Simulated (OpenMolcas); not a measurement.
# SnNH4F (SMILES [NH2][SnH2][F]): a chain of runs, part 2 of 3

OpenMolcas 26.06. Earlier steps stand in the parts before.

## Step 5: An energy scan at SC-NEVPT2(2,2)/ANO-R1 (sfX2C, RICD fitting, pt2 variant SC-NEVPT2) (run 4)

File step4.input:

```
* FH4NSn NEVPT2
>>> COPY $CurrDir/step2.RasOrb $Project.RasOrb
>>> ForEach K in (1, 2, 3, 4, 5, 6, 7, 8, 9)

&gateway
 coord=$CurrDir/point$K.xyz
 basis=ANO-R1
 group=NoSym
 ricd

&seward

&rasscf
 fileorb=$Project.RasOrb
 spin=1
 nactel=2 0 0
 inactive=34
 ras2=2
 orblisting=Nothing
 orbappear=Compact

&caspt2
 sc-nevpt2
 frozen=20
>>> EndDo
```

Run with:

```console
export MOLCAS_MEM=1860
pymolcas step4.input > step4.log
```

The program printed:

```text
--- Start Module: gateway ---

                                              &GATEWAY

                       available to each process: 1.9 GB of memory, 1 thread

++    Symmetry information:
      ---------------------

                    Character Table for C1

                             E
                    a        1  x, y, xy, Rz, z, xz, Ry, yz, Rx, I
--

++    Basis set information:
      ----------------------

      Basis set label: N.ANO-R...3S2P1D.

      Electronic valence basis set:
      ------------------
      Associated Effective Charge   7.000000 au
      Associated Actual Charge      7.000000 au
      Nuclear Model: Finite nucleus - Gaussian distribution
        Gaussian exponent, Xi/bohr**(-2):  6.28656E+08

      Shell  nPrim  nBasis  Cartesian Spherical Contaminant
         s      13       3        X
         p       8       2        X
         d       4       1                 X

      Basis set label: SN.ANO-R...6S5P3D1F.

      Electronic valence basis set:
      ------------------
      Associated Effective Charge  50.000000 au
      Associated Actual Charge     50.000000 au
      Nuclear Model: Finite nucleus - Gaussian distribution
        Gaussian exponent, Xi/bohr**(-2):  1.90677E+08

      Shell  nPrim  nBasis  Cartesian Spherical Contaminant
         s      23       6        X
         p      18       5        X
         d      12       3                 X
         f       6       1                 X

      Basis set label: F.ANO-R...3S2P1D.

      Electronic valence basis set:
      ------------------
      Associated Effective Charge   9.000000 au
      Associated Actual Charge      9.000000 au
      Nuclear Model: Finite nucleus - Gaussian distribution
        Gaussian exponent, Xi/bohr**(-2):  5.35469E+08

      Shell  nPrim  nBasis  Cartesian Spherical Contaminant
         s      13       3        X
         p       8       2        X
         d       4       1                 X

      Basis set label: H.ANO-R...2S1P.

      Electronic valence basis set:
      ------------------
      Associated Effective Charge   1.000000 au
      Associated Actual Charge      1.000000 au
      Nuclear Model: Finite nucleus - Gaussian distribution
        Gaussian exponent, Xi/bohr**(-2):  2.12482E+09

      Shell  nPrim  nBasis  Cartesian Spherical Contaminant
         s       7       2        X
         p       4       1        X
--

++    Molecular structure info:
      -------------------------

                    ************************************************
                    **** Cartesian Coordinates / bohr, angstrom ****
                    ************************************************

     Center  Label                x              y              z                     x              y              z
        1      N1              -1.307796       0.137806      -1.500550             -0.692056       0.072924      -0.794057
        2      SN2              0.940517      -0.123021       1.025932              0.497700      -0.065100       0.542900
        3      F3               0.442007      -3.453474       2.404488              0.233900      -1.827500       1.272400
        4      H4              -2.743232       1.371987      -1.286255             -1.451656       0.726024      -0.680657
        5      H5              -0.636755       0.208104      -3.281995             -0.336956       0.110124      -1.736757
        6      H6               0.213728       1.835113       3.465380              0.113100       0.971100       1.833800
        7      H7               3.958787      -0.192374      -0.069164              2.094900      -0.101800      -0.036600

                    ***************************************
                    *    InterNuclear Distances / bohr    *
                    ***************************************

               1 N1            2 SN2           3 F3            4 H4            5 H5            6 H6
    1 N1       0.000000
    2 SN2      3.392058        0.000000
    3 F3       5.586451        3.638797        0.000000
    4 H4       1.905151        4.599051        6.859476        0.000000
    5 H5       1.904937        4.599529        6.848866        3.126475        0.000000
    6 H6       5.464096        3.211451        5.398774        5.615704        6.992678        0.000000
    7 H7       5.467613        3.211542        5.396431        6.988963        5.621536        5.534363

               7 H7
    7 H7       0.000000

                    *******************************************
                    *    InterNuclear Distances / angstrom    *
                    *******************************************

               1 N1            2 SN2           3 F3            4 H4            5 H5            6 H6
    1 N1       0.000000
    2 SN2      1.795000        0.000000
    3 F3       2.956222        1.925569        0.000000
    4 H4       1.008162        2.433713        3.629878        0.000000
    5 H5       1.008049        2.433966        3.624264        1.654459        0.000000
    6 H6       2.891475        1.699426        2.856908        2.971703        3.700366        0.000000
    7 H7       2.893336        1.699475        2.855668        3.698400        2.974789        2.928659

               7 H7
    7 H7       0.000000

                    **************************************
                    *    Valence Bond Angles / degree    *
                    **************************************
                          Atom centers                 Phi
                      4 H4       1 N1       5 H5       110.29
--

            Nuclear Potential Energy            308.02115241 au

[... 127 lines left out ...]
                                         RASSCF iterations: Energy and convergence statistics
[... 23 lines left out ...]
      conf/sym  11     Coeff  Weight
[... 24 lines left out ...]
      Final state energy(ies):
[... 102 lines left out ...]
      Spin density orbitals for root   1 are written to the SPDORB.1 file
[... 93 lines left out ...]
      Reference energy:       -6330.2095931806
[... 16 lines left out ...]
      Total energy:           -6330.9910819221
[... 296 lines left out ...]
      Convergence after 15 iterations
[... 16 lines left out ...]
      Natural orbitals and occupation numbers for root  1
[... 23 lines left out ...]
::    RASSCF root number  1 Total energy:  -6330.23509824
[... 111 lines left out ...]
 ###    WARNING: User changed nr of frozen orbitals.                         ###
[... 84 lines left out ...]
      Total energy:           -6331.0129027134
[... 15 lines left out ...]
      Reference weight:           0.84371
[... 302 lines left out ...]
      Note: transformation to natural orbitals
[... 12 lines left out ...]
      *                                                    Final results                                                     *
[... 20 lines left out ...]
      Von Neumann Entropy (Root   1) =  0.13229
[... 156 lines left out ...]
      Imaginary shift                            0.00
[... 40 lines left out ...]
      Reference weight:           0.84225
[... 27 lines left out ...]
::    SC-NEVPT2 Root  1     Total energy:  -6330.99980369
[... 291 lines left out ...]
      printout of CI-coefficients larger than  0.05 for root  1
[... 12 lines left out ...]
++    Final optimization conditions:
[... 46 lines left out ...]
      Dipole Moment (debye):
[... 145 lines left out ...]
 Compute H0 matrices for state    1
[... 29 lines left out ...]
  FINAL SC-NEVPT2 RESULT:
[... 221 lines left out ...]
      Nuclear repulsion energy =  258.34920292
[... 91 lines left out ...]
      energy=   -6330.148364
[... 15 lines left out ...]
      RASSCF energy for state  1                  -6330.14836362
[... 111 lines left out ...]
      Natural orbitals for root   1 are written to the RASORB.1 file
[... 92 lines left out ...]
  FINAL PC-NEVPT2 RESULT:
[... 15 lines left out ...]
      Reference energy:       -6330.1483636198
[... 288 lines left out ...]
                                         RASSCF iterations: Energy and convergence statistics
[... 23 lines left out ...]
      conf/sym  11     Coeff  Weight
[... 24 lines left out ...]
      Final state energy(ies):
[... 102 lines left out ...]
      Spin density orbitals for root   1 are written to the SPDORB.1 file
[... 93 lines left out ...]
      Reference energy:       -6330.1328837109
[... 16 lines left out ...]
      Total energy:           -6330.8888882076
[... 296 lines left out ...]
      Convergence after 13 iterations
[... 16 lines left out ...]
      Natural orbitals and occupation numbers for root  1
[... 23 lines left out ...]
::    RASSCF root number  1 Total energy:  -6330.13127356
[... 111 lines left out ...]
 ###    WARNING: User changed nr of frozen orbitals.                         ###
[... 84 lines left out ...]
      Total energy:           -6330.8846175301
[... 15 lines left out ...]
      Reference weight:           0.84696
[... 302 lines left out ...]
      Note: transformation to natural orbitals
[... 12 lines left out ...]
      *                                                    Final results                                                     *
[... 20 lines left out ...]
      Von Neumann Entropy (Root   1) =  0.99808
[... 156 lines left out ...]
      Imaginary shift                            0.00
[... 40 lines left out ...]
      Reference weight:           0.84711
[... 27 lines left out ...]
::    SC-NEVPT2 Root  1     Total energy:  -6330.88310263
[... 291 lines left out ...]
      printout of CI-coefficients larger than  0.05 for root  1
[... 12 lines left out ...]
++    Final optimization conditions:
[... 46 lines left out ...]
      Dipole Moment (debye):
[... 26 lines left out ...]
      Total       -0.6866   0.8347  -0.5659   0.3434   0.3435  -0.1345  -0.1345
--

      Natural Bond Order analysis for root number:  1

++    Natural Bond Order analysis
      ---------------------------
      Based on LoProp computed density
      -------------------------------------------------------------------------------------
      Atom A       Atom B       Bond Order
      -------------------------------------------------------------------------------------
      NBO located      0.998 non-bonded electrons on atom N1
      NBO located      1.004 non-bonded electrons on atom SN2
      NBO located      0.994 non-bonded electrons on atom SN2
      NBO located      1.001 non-bonded electrons on atom SN2
      NBO located      0.997 non-bonded electrons on atom SN2
      NBO located      0.997 non-bonded electrons on atom SN2
      NBO located      0.998 non-bonded electrons on atom SN2
      NBO located      1.001 non-bonded electrons on atom SN2
      NBO located      0.999 non-bonded electrons on atom SN2
      NBO located      0.999 non-bonded electrons on atom SN2
      NBO located      0.999 non-bonded electrons on atom SN2
      NBO located      1.000 non-bonded electrons on atom SN2
      NBO located      1.000 non-bonded electrons on atom SN2
      NBO located      1.000 non-bonded electrons on atom SN2
      NBO located      1.000 non-bonded electrons on atom SN2
      NBO located      1.000 non-bonded electrons on atom SN2
      NBO located      1.000 non-bonded electrons on atom SN2
      NBO located      1.000 non-bonded electrons on atom SN2
      NBO located      1.000 non-bonded electrons on atom SN2
      NBO located      1.000 non-bonded electrons on atom SN2
      NBO located      1.000 non-bonded electrons on atom SN2
      NBO located      1.000 non-bonded electrons on atom SN2
      NBO located      1.000 non-bonded electrons on atom SN2
      NBO located      1.000 non-bonded electrons on atom SN2
      NBO located      1.000 non-bonded electrons on atom F3
      The remaining   11.470 electrons are to be considered as diffuse
--

--

      Average orbitals are written to the RASORB file
      Natural orbitals for root   1 are written to the RASORB.1 file
      Spin density orbitals for root   1 are written to the SPDORB.1 file

--- Stop Module: rasscf /rc=_RC_ALL_IS_WELL_ ---
--- Module rasscf spent 4 seconds ---

--- Start Module: caspt2 ---

                                              &CASPT2

                       available to each process: 1.9 GB of memory, 1 thread

 ###############################################################################
 ###    WARNING: User changed nr of frozen orbitals.                         ###
 ###############################################################################

++    Wave function specifications:
      -----------------------------

      Number of closed shell electrons          28
      Number of electrons in active shells       2
      Max number of holes in RAS1 space          0
      Max number of electrons in RAS3 space      0
      Number of inactive orbitals               14
      Number of active orbitals                  2
      Number of secondary orbitals              55
      Spin quantum number                      0.0
      State symmetry                             1
      Number of CSFs                             3
      Number of CASSCF root(s) available         1
      NEVPT2 state passed to geometry opt.       1
      A file JOBMIX will be created
      This is a CASSCF or RASSCF reference function
--

++    Orbital specifications:
      -----------------------

      Symmetry species                           1
                                                 a
      Frozen orbitals                           20
      Inactive orbitals                         14
      Active orbitals                            2
      Secondary orbitals                        55
      Deleted orbitals                           0
      Number of basis functions                 91
--

++    NEVPT2 specifications:
      ----------------------

      Type of calculation                        SS-NEVPT2
      Internal contraction for energies          partially and strongly contracted
                                                 (PC-NEVPT2 and SC-NEVPT2)
      Denominator threshold for SC-NEVPT2        1.00E-09
      Fock operator                              state-specific
      0th-order Hamiltonian                      DYALL
      IPEA shift                                 0.00
      Real shift                                 0.00
      Imaginary shift                            0.00
      The input orbitals will be transformed to quasi-canonical
--

--------------------------------------------------------------------------------
 Estimated memory requirements:
  POLY3 :                   250070
  RHS:                      593564
  SIGMA :                   573400
  PRPCTL:                        0
 Available workspace:    232486506

++ NEVPT2 computation for group   1

********************************************************************************
 Multi-State initialization phase begins for group   1
--------------------------------------------------------------------------------
********************************************************************************
 Compute H0 matrices for state    1
--------------------------------------------------------------------------------
--------------------------------------------------------------------------------
 H0 matrices have been computed.

********************************************************************************
  NEVPT2 EQUATION SOLUTION
--------------------------------------------------------------------------------

  Total nr of NEVPT2 parameters:
   Before reduction:      416318
   After  reduction:      407958

 Variance of |WF0>:       3.8185131935
-----------------------------------------------------------------------------------------------------------------------------

  FINAL PC-NEVPT2 RESULT:

      Reference energy:       -6330.1303203514
      E2 (Non-variational):      -0.7519595896
      E2 (Variational):          -0.7519595896
      Total energy:           -6330.8822799410
      Residual norm:              0.0000000000
      Reference weight:           0.84714

      Contributions to the PC-NEVPT2 correlation energy
      Active & Virtual Only:         -0.0000028602
      One Inactive Excited:          -0.0736173615
      Two Inactive Excited:          -0.6783393679

  FINAL SC-NEVPT2 RESULT:

      Reference energy:       -6330.1303203514
      E2 (Non-variational):      -0.7519590367
      E2 (Variational):          -0.7519590367
      Total energy:           -6330.8822793881
      Residual norm:              0.0000000000
      Reference weight:           0.84714

      Contributions to the SC-NEVPT2 correlation energy
      Active & Virtual only:         -0.0000028791
      One Inactive Excited:          -0.0736167921
      Two Inactive Excited:          -0.6783393655

   (Skip denominator check etc. with SC-NEVPT2 wavefunction)

   (Skipping property calculation,
    use PROP keyword to activate)
--

  Total SC-NEVPT2 energies:
::    SC-NEVPT2 Root  1     Total energy:  -6330.88227939

  A NEW JOBIPH FILE NAMED 'JOBMIX' IS PREPARED.
********************************************************************************
--- Stop Module: caspt2 /rc=_RC_ALL_IS_WELL_ ---
--- Module caspt2 spent 1 second ---

>>> END FOREACH

.##################.
.# Happy landing! #.
.##################.

    Timing: Wall=240.01 User=225.78 System=14.00
```

Run time: 4 min. Hardware: 1 thread of Intel Xeon Platinum 8259CL at 2.50GHz (Skylake/Cascade Lake), shared host; peak memory 0.27 GiB.

The scan, from its lowest point:

| Sn2–N1 (Å) | energy (kJ/mol) |
| --- | --- |
| 1.795 | 56.9 |
| 1.995 | 0.0 |
| 2.194 | 34.0 |
| 2.494 | 138.0 |
| 2.893 | 264.8 |
| 3.391 | 325.2 |
| 3.990 | 336.5 |
| 4.788 | 340.4 |
| 5.985 | 342.6 |

[end of part 2 of 3]
